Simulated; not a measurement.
# Ba: a trial structure relaxed, part 2 of 2

Where does Ba go from the start given, trigonal selenium type (P3_121, No. 152)?

DFT r2SCAN, scalar-relativistic, plane waves, PAW. The steps go on from the part before.

### 4 Relaxing cell and atoms

Input file input.yaml:

```yaml
crystal:
  lattice:
    - [3.5540917138, 2.0519558077, 1.4781860889]
    - [-3.5540917138, 2.0519558077, 1.4781860889]
    - [0.0, -4.1039116154, 1.4781860889]
  atoms:
    - { symbol: Ba, position: [0.5, 0.5, 0.5] }
basis:
  ecutwfc: 500
kpoints:
  mp_grid: { grid: [15, 15, 15] }
hamiltonian:
  xc: r2scan
scf:
  occupations: { method: gaussian, width: 0.1 }
output:
  forces: true
  stress: true
  eigenvalues: true
relax:
  adjacent_minimum: "off"
  f_tol: 0.01
  max_steps: 80
  cell: { stress_tol: 0.05 }
```

The program printed:

```text
Warning: RAYON_NUM_THREADS=1 ignored (pool sized by the plan → 1); use --threads N
Engine: dft, x86_64-unknown-linux-gnu
Pseudopotentials: kind: paw
Pseudopotential: Ba, paw, valence charge 10, recommended cutoff 500 eV (meta_gga), Ba.paw
Functional definition: r2SCAN
  parameter k0 = 0.174
  parameter k1 = 0.065
  parameter a1 = 4.9479
  exchange = r2scan_x(k0 = k0, k1 = k1, a1 = a1)
  correlation = r2scan_c
Crystal: 1 atoms, lattice volume = 64.681 Å³
Basis set: ecut = 500 eV, 1619 PW (Γ), exchange–correlation on 128×128×128 points (64 copies of the dense FFT grid, shifted against one another)
Bands: 9, of which v1, the nominal top of the filled ones, is band 5 counted from 1 (4 counted from 0)
Symmetry: 12 space group operations
Space group: R-3m (ITA 166), of the structure as read, at distance tolerance 4.0e-5 Å
k-points: 344 of 3375
Non-local potential: Ba, projectors of the file, l = 0: 3, l = 1: 2, l = 2: 2, l = 3: 2
PAW form: soft (Blöchl's): semilocal exchange-correlation on the pseudo side does not see the compensation charge
PAW frozen core: Ba, regenerated for the run's functional (the file was generated under x = pbe(κ = 0.804, μ = 0.2195149727645171), c = pbe(β = 0.06672455060314922))
PAW one-centre angular grid: Ba, 302 points (default); XC on 160 Gauss nodes
Initial density: superposition of atomic densities (neutral atoms: chi_scale 0, normalization atom), corrected by the library's trained network
Initial wavefunctions: pseudopotential atomic-orbital guess
Functional: x = r2scan, c = r2scan; τ floored in thin density (d = 2e-4 eV/Å³)
SCF iter   1: F=—  HF=-5964.417115 eV  |F-HF|=—  |Δ(HF+E_count)|=         —  Δρ=2.92e-3  dr2=1.04e-2  dr2_τ=1.07e-3  ethr=1.77e-3  ⟨swp⟩=7.6  Hψ=30327  notcnv=0
preconditioner: auto → Kerker (q_TF=auto, 1.999 Å⁻¹)  [metal: Δε(μ)=0.001 eV  Ē_g=3.020 eV  σ=0.100 eV  W_gap=0.01  n_scr=12 (ndim 8)  ℏωp=6.5 eV  f_vac=0.000  D(μ)=1.12/eV (n_scr^D=12)]
SCF iter   2: F=—  HF=-5964.462535 eV  |F-HF|=—  |Δ(HF+E_count)|=   4.54e-2  Δρ=1.77e-3  dr2=4.12e-3  dr2_τ=1.49e-4  ethr=1.04e-4  ⟨swp⟩=2.0  Hψ=8600  notcnv=0
SCF iter   3: F=—  HF=-5964.461668 eV  |F-HF|=—  |Δ(HF+E_count)|=   8.67e-4  Δρ=4.99e-4  dr2=3.77e-4  dr2_τ=1.24e-5  ethr=4.12e-5  ⟨swp⟩=2.1  Hψ=5812  notcnv=0
SCF iter   4: F=—  HF=-5964.461848 eV  |F-HF|=—  |Δ(HF+E_count)|=   1.80e-4  Δρ=1.43e-4  dr2=2.03e-5  dr2_τ=2.24e-7  ethr=3.77e-6  ⟨swp⟩=2.3  Hψ=4840  notcnv=0
SCF iter   5: F=—  HF=-5964.461847 eV  |F-HF|=—  |Δ(HF+E_count)|=   1.37e-6  Δρ=2.79e-5  dr2=6.00e-7  dr2_τ=4.17e-8  ethr=2.03e-7  ⟨swp⟩=2.3  Hψ=4505  notcnv=0
SCF iter   6: F=-5964.461847 eV  HF=-5964.461847 eV  |F-HF|=4.78e-8  |Δ(HF+E_count)|=   7.73e-7  Δρ=9.30e-6  dr2=7.11e-8  dr2_τ=1.27e-9  ethr=1.00e-9  ⟨swp⟩=7.0  Hψ=20253  notcnv=0
SCF 1 converged in 6 iterations: F = -5964.461847 eV  dr2 = 7.11e-8
relax step   1: F+E_penalty+E_count = -5964.46184732 eV  Δ(F+E_penalty+E_count) = +0.000e0 eV  max|allowed force component| = 0.000e0 eV/Å  Δτ_max = 0.0000 Å  P = +0.050 GPa  Ω = 64.681 Å³  (6 SCF iters, dr2 threshold 1.00e-7 eV, accepted)
Crystal: 1 atoms, lattice volume = 64.774 Å³
Initial density: handed on by an earlier stage of this run
Initial wavefunctions: those handed on with the density
iter 1 solved again at ethr=3.88e-8 eV; its pass at ethr=3.10e-3 eV (dr2=3.88e-6 eV) is discarded
SCF iter   1: F=—  HF=-5964.462035 eV  |F-HF|=—  |Δ(HF+E_count)|=         —  Δρ=9.30e-5  dr2=5.44e-6  dr2_τ=1.71e-5  ethr=3.88e-8  ⟨swp⟩=3.0  Hψ=34101  notcnv=0
preconditioner: auto → Kerker (q_TF=auto, 1.998 Å⁻¹)  [metal: Δε(μ)=0.005 eV  Ē_g=2.965 eV  σ=0.100 eV  W_gap=0.03  n_scr=12 (ndim 8)  ℏωp=6.5 eV  f_vac=0.000  D(μ)=1.15/eV (n_scr^D=12)]
SCF iter   2: F=—  HF=-5964.462221 eV  |F-HF|=—  |Δ(HF+E_count)|=   1.86e-4  Δρ=3.72e-5  dr2=9.07e-7  dr2_τ=7.64e-8  ethr=3.88e-8  ⟨swp⟩=2.0  Hψ=4863  notcnv=0
SCF iter   3: F=—  HF=-5964.462222 eV  |F-HF|=—  |Δ(HF+E_count)|=   9.36e-7  Δρ=2.43e-5  dr2=4.73e-7  dr2_τ=7.80e-9  ethr=9.07e-9  ⟨swp⟩=1.9  Hψ=3684  notcnv=0
SCF iter   4: F=-5964.462223 eV  HF=-5964.462223 eV  |F-HF|=1.64e-8  |Δ(HF+E_count)|=   8.15e-7  Δρ=6.42e-6  dr2=6.58e-8  dr2_τ=3.87e-10  ethr=7.03e-10  ⟨swp⟩=4.3  Hψ=17619  notcnv=0
SCF 2 converged in 4 iterations: F = -5964.462223 eV  dr2 = 6.58e-8
relax step   2: F+E_penalty+E_count = -5964.46222293 eV  Δ(F+E_penalty+E_count) = -3.756e-4 eV  max|allowed force component| = 0.000e0 eV/Å  Δτ_max = 0.0000 Å  P = +0.037 GPa  Ω = 64.774 Å³  energy of the carried Pulay correction = -9.394e-7 eV  (4 SCF iters, dr2 threshold 7.03e-8 eV, accepted)
Crystal: 1 atoms, lattice volume = 65.043 Å³
Basis set: ecut = 500 eV, 1601 PW (Γ), exchange–correlation on 128×128×128 points (64 copies of the dense FFT grid, shifted against one another)
iter 1 solved again at ethr=3.82e-7 eV; its pass at ethr=3.10e-3 eV (dr2=3.82e-5 eV) is discarded
SCF iter   1: F=—  HF=-5964.460852 eV  |F-HF|=—  |Δ(HF+E_count)|=         —  Δρ=2.83e-4  dr2=4.98e-5  dr2_τ=1.70e-4  ethr=3.82e-7  ⟨swp⟩=3.0  Hψ=35335  notcnv=0
preconditioner: auto → Kerker (q_TF=auto, 1.997 Å⁻¹)  [metal: Δε(μ)=0.019 eV  Ē_g=2.959 eV  σ=0.100 eV  W_gap=0.10  n_scr=12 (ndim 8)  ℏωp=6.5 eV  f_vac=0.000  D(μ)=1.16/eV (n_scr^D=12)]
SCF iter   2: F=—  HF=-5964.462709 eV  |F-HF|=—  |Δ(HF+E_count)|=   1.86e-3  Δρ=1.16e-4  dr2=9.29e-6  dr2_τ=7.34e-7  ethr=3.82e-7  ⟨swp⟩=2.0  Hψ=4864  notcnv=0
SCF iter   3: F=—  HF=-5964.462718 eV  |F-HF|=—  |Δ(HF+E_count)|=   9.29e-6  Δρ=7.76e-5  dr2=5.10e-6  dr2_τ=7.60e-8  ethr=9.29e-8  ⟨swp⟩=1.9  Hψ=3702  notcnv=0
SCF iter   4: F=—  HF=-5964.462726 eV  |F-HF|=—  |Δ(HF+E_count)|=   8.44e-6  Δρ=2.11e-5  dr2=7.30e-7  dr2_τ=4.10e-9  ethr=5.10e-8  ⟨swp⟩=2.0  Hψ=4521  notcnv=0
SCF iter   5: F=—  HF=-5964.462726 eV  |F-HF|=—  |Δ(HF+E_count)|=   1.14e-7  Δρ=1.45e-5  dr2=2.69e-7  dr2_τ=2.72e-9  ethr=7.30e-9  ⟨swp⟩=1.1  Hψ=3210  notcnv=0
SCF iter   6: F=—  HF=-5964.462727 eV  |F-HF|=—  |Δ(HF+E_count)|=   6.66e-8  Δρ=9.59e-6  dr2=1.16e-7  dr2_τ=1.37e-9  ethr=2.69e-9  ⟨swp⟩=1.0  Hψ=3096  notcnv=0
SCF iter   7: F=-5964.462727 eV  HF=-5964.462727 eV  |F-HF|=3.70e-9  |Δ(HF+E_count)|=   5.61e-8  Δρ=2.86e-6  dr2=1.06e-8  dr2_τ=1.09e-10  ethr=4.12e-10  ⟨swp⟩=2.9  Hψ=11838  notcnv=0
SCF 3 converged in 7 iterations: F = -5964.462727 eV  dr2 = 1.06e-8
relax step   3: F+E_penalty+E_count = -5964.46272662 eV  Δ(F+E_penalty+E_count) = -5.037e-4 eV  max|allowed force component| = 0.000e0 eV/Å  Δτ_max = 0.0000 Å  P = +0.001 GPa  Ω = 65.043 Å³  energy of the carried Pulay correction = -3.599e-6 eV  (7 SCF iters, dr2 threshold 4.12e-8 eV, accepted)
Basis set: ecut = 500 eV, 1601 PW (Γ), exchange–correlation on 144×144×144 points (64 copies of the dense FFT grid, shifted against one another)
Initial wavefunctions: pseudopotential atomic-orbital guess (no wavefunctions were taken with the density)
iter 1 solved again at ethr=2.36e-8 eV; its pass at ethr=3.10e-3 eV (dr2=2.36e-6 eV) is discarded
SCF iter   1: F=—  HF=-5964.462731 eV  |F-HF|=—  |Δ(HF+E_count)|=         —  Δρ=3.63e-6  dr2=1.13e-8  dr2_τ=9.11e-10  ethr=2.36e-8  ⟨swp⟩=3.7  Hψ=41473  notcnv=0
preconditioner: auto → Kerker (q_TF=auto, 1.997 Å⁻¹)  [metal: Δε(μ)=0.021 eV  Ē_g=2.960 eV  σ=0.100 eV  W_gap=0.12  n_scr=12 (ndim 8)  ℏωp=6.5 eV  f_vac=0.000  D(μ)=1.16/eV (n_scr^D=12)]
SCF iter   2: F=—  HF=-5964.462731 eV  |F-HF|=—  |Δ(HF+E_count)|=   1.72e-7  Δρ=2.41e-6  dr2=6.67e-9  dr2_τ=2.84e-10  ethr=1.13e-10  ⟨swp⟩=2.4  Hψ=4535  notcnv=0
SCF iter   3: F=—  HF=-5964.462731 eV  |F-HF|=—  |Δ(HF+E_count)|=   3.09e-9  Δρ=7.29e-7  dr2=1.30e-10  dr2_τ=8.37e-11  ethr=6.67e-11  ⟨swp⟩=2.9  Hψ=4837  notcnv=0
SCF iter   4: F=—  HF=-5964.462731 eV  |F-HF|=—  |Δ(HF+E_count)|=  6.26e-10  Δρ=1.37e-7  dr2=1.70e-11  dr2_τ=4.28e-12  ethr=1.30e-12  ⟨swp⟩=2.0  Hψ=4839  notcnv=0
SCF iter   5: F=-5964.462731 eV  HF=-5964.462731 eV  |F-HF|=5.46e-12  |Δ(HF+E_count)|=  2.36e-11  Δρ=4.15e-8  dr2=9.71e-13  dr2_τ=1.51e-13  ethr=1.00e-12  ⟨swp⟩=6.7  Hψ=16188  notcnv=0
SCF 4 converged in 5 iterations: F = -5964.462731 eV  dr2 = 9.71e-13
relax step   4: F+E_penalty+E_count = -5964.46273068 eV  Δ(F+E_penalty+E_count) = -4.056e-6 eV  max|allowed force component| = 0.000e0 eV/Å  Δτ_max = 0.0000 Å  P = +0.001 GPa  Ω = 65.043 Å³  stress off target by 5.77e-3 GPa  SCF on the basis re-selected at this cell (its energy is not comparable with the rows above)  (5 SCF iters)
basis re-selected at this cell: Δ(F+E_penalty+E_count) = -4.056e-6 eV, ΔP = +0.000 GPa vs the last step (what re-selecting the basis moved, of the pressure what is left beyond the Pulay correction that the steps carried, after the strain that the cell walked since its last selection, with what the two solves' SCF thresholds leave and, on support functions, any second-order correction that the steps lacked; it is no measure of the basis error at this ecutwfc). The dense FFT grid was sized anew with the basis: this SCF ran on 36×36×36 points, the steps before it on 32×32×32, so part of this shift can come from that change (see relax.cell in the input reference). This SCF's stress stands 5.77e-3 GPa from its target on what of the cell is left free (relax.cell.stress_tol is 5.00e-2 GPa) and its largest allowed force component is 0.00e0 eV/Å (relax.f_tol is 1.00e-2 eV/Å): within both
SCF converged after 5 iterations
Free energy (F): -5964.462731 eV
Harris-Foulkes:  -5964.462731 eV  (|F-HF|=5.46e-12)
Internal energy: -5964.456922 eV  (E = F + TS)
E sigma→0 (E₀):  -5964.459826 eV
Entropy (-TS):   -0.005809 eV (-5.809 meV/atom)
Fermi energy:    5.665713 eV
--- Per-component energies (eV) ---
  E_band       = -92.830429
  E_kinetic    = 166.123741
  E_local      = -383.604924  (includes V_loc(G=0)·N_el)
  E_nonlocal   = 55.799824
  E_hartree    = 120.791348
  E_xc         = -154.941558
  E_vxc        = -144.625629  (∫ρ·V_xc dr)
  E_paw        = -5251.579988  (= ΣΔE_a)
  E_vpaw       = -35.297992  (= ΣTr[D̂ρ^β])
  E_aug_tail   = -0.000001  (compensation charges beyond the density's cutoff)
  E_vtau       = 7.191855  (kinetic-family band-sum trace: ∫τ·v_τ [+ j·A + Jᵃ·Aᵃ] dr)
  E_ewald      = -517.115780
  E_core_change = 0.070416  (= ΣΔE_core)
  E_smearing   = -0.005809  (= −TS)
  E_closure    = 0.000000  (closes the sum)
  Σ components = -5964.462731   (vs F -5964.462731, Δ=0.00e0)
--- Forces (eV/Å), atoms counted from 1 ---
  atom   1  Ba     0.00000000     0.00000000     0.00000000
  max |Σ_I F_I| component: 8.41e-30 eV/Å
--- Stress (GPa, compression-positive) ---
       -0.001016      -0.000000       0.000000
       -0.000000      -0.001016       0.000000
        0.000000       0.000000       0.005768
  P = ⅓ Tr σ = 0.0012 GPa (0.012 kbar)
--- Band table (eV; the first three rows and the last of 344) ---
  k-point 0: bands = ["-24.2748", "-8.8421", "-8.8421", "-8.8419", "2.8242", "7.7715", "7.7743", "7.7743", "9.0828"]
  k-point 1: bands = ["-24.2730", "-8.8619", "-8.8480", "-8.8423", "2.9086", "7.6940", "7.7244", "7.8521", "8.9308"]
  k-point 2: bands = ["-24.2680", "-8.9173", "-8.8646", "-8.8428", "3.1524", "7.4914", "7.5234", "8.0883", "8.7447"]
  k-point 343: bands = ["-24.2048", "-9.1330", "-9.1294", "-9.1290", "5.1235", "5.1259", "9.6392", "9.6406", "9.8089"]
--- Relaxed structure (3 steps of the walk, 3 accepted, 1 SCFs on fresh bases) ---
  F+E_penalty+E_count = -5964.46273068 eV   max|allowed force component| = 0.000e0 eV/Å   (the final SCF, on the basis selected at the relaxed cell)
  cell:  # Å, volume = 65.0432 Å³
    - [3.5832971744308204, 2.06881758824406, 1.4623303375311933]
    - [-3.5832971744308204, 2.06881758824406, 1.4623303375311933]
    - [-3.040113343594897e-35, -4.13763517648812, 1.4623303375311931]
  atoms:
    - { symbol: Ba, position: [0.5000000000000001, 0.5000000000000001, 0.5000000000000001] }
```

Run time: 49 s. Hardware: 1 thread of an x86-64 CPU, shared host; peak memory 0.86 GiB.

Step by step:

```csv
step,energy from step 1 (eV/cell),largest force component (eV/Å),pressure (GPa),volume (Å³)
1,0.0000,0.0000,0.05,64.68
2,-0.0004,0.0000,0.04,64.77
3,-0.0009,0.0000,0.00,65.04
4,-0.0009,0.0000,0.00,65.04
```

Step 1 is the start. Step 4 repeats the geometry before it on a plane-wave basis chosen anew for that cell, so its energy need not be comparable with the rows above.

Lengths and angles in the start's conventional setting:

|  | before | after | change |
| --- | --- | --- | --- |
| a (Å) | 7.108 | 7.167 | +0.8 % |
| b (Å) | 7.108 | 7.167 | +0.8 % |
| c (Å) | 4.435 | 4.387 | -1.1 % |
| volume (Å³/atom) | 64.68 | 65.04 | +0.6 % |
| shortest distance (Å) | 4.362 | 4.387 | +0.6 % |
| space group (0.01 Å) | R-3m | Im-3m | changed |

Forces and stress were held to the start's 12 operations: a distortion of lower symmetry was not tested.

### 5 Results

This closing draws on all 2 parts. Changes of volume or cell count from the first structure of part 1.

| quantity | value |
| --- | --- |
| cell (conventional) | a = 5.067 Å, b = 5.067 Å, c = 5.067 Å, α = 90.00°, β = 90.00°, γ = 90.00° |
| space group | Im-3m (No. 229) |
| volume | 65.04 Å³/atom |
| gap on the mesh | none (metal) |

In words: The structure ended in another space group than at the start: P3_121 to Im-3m.
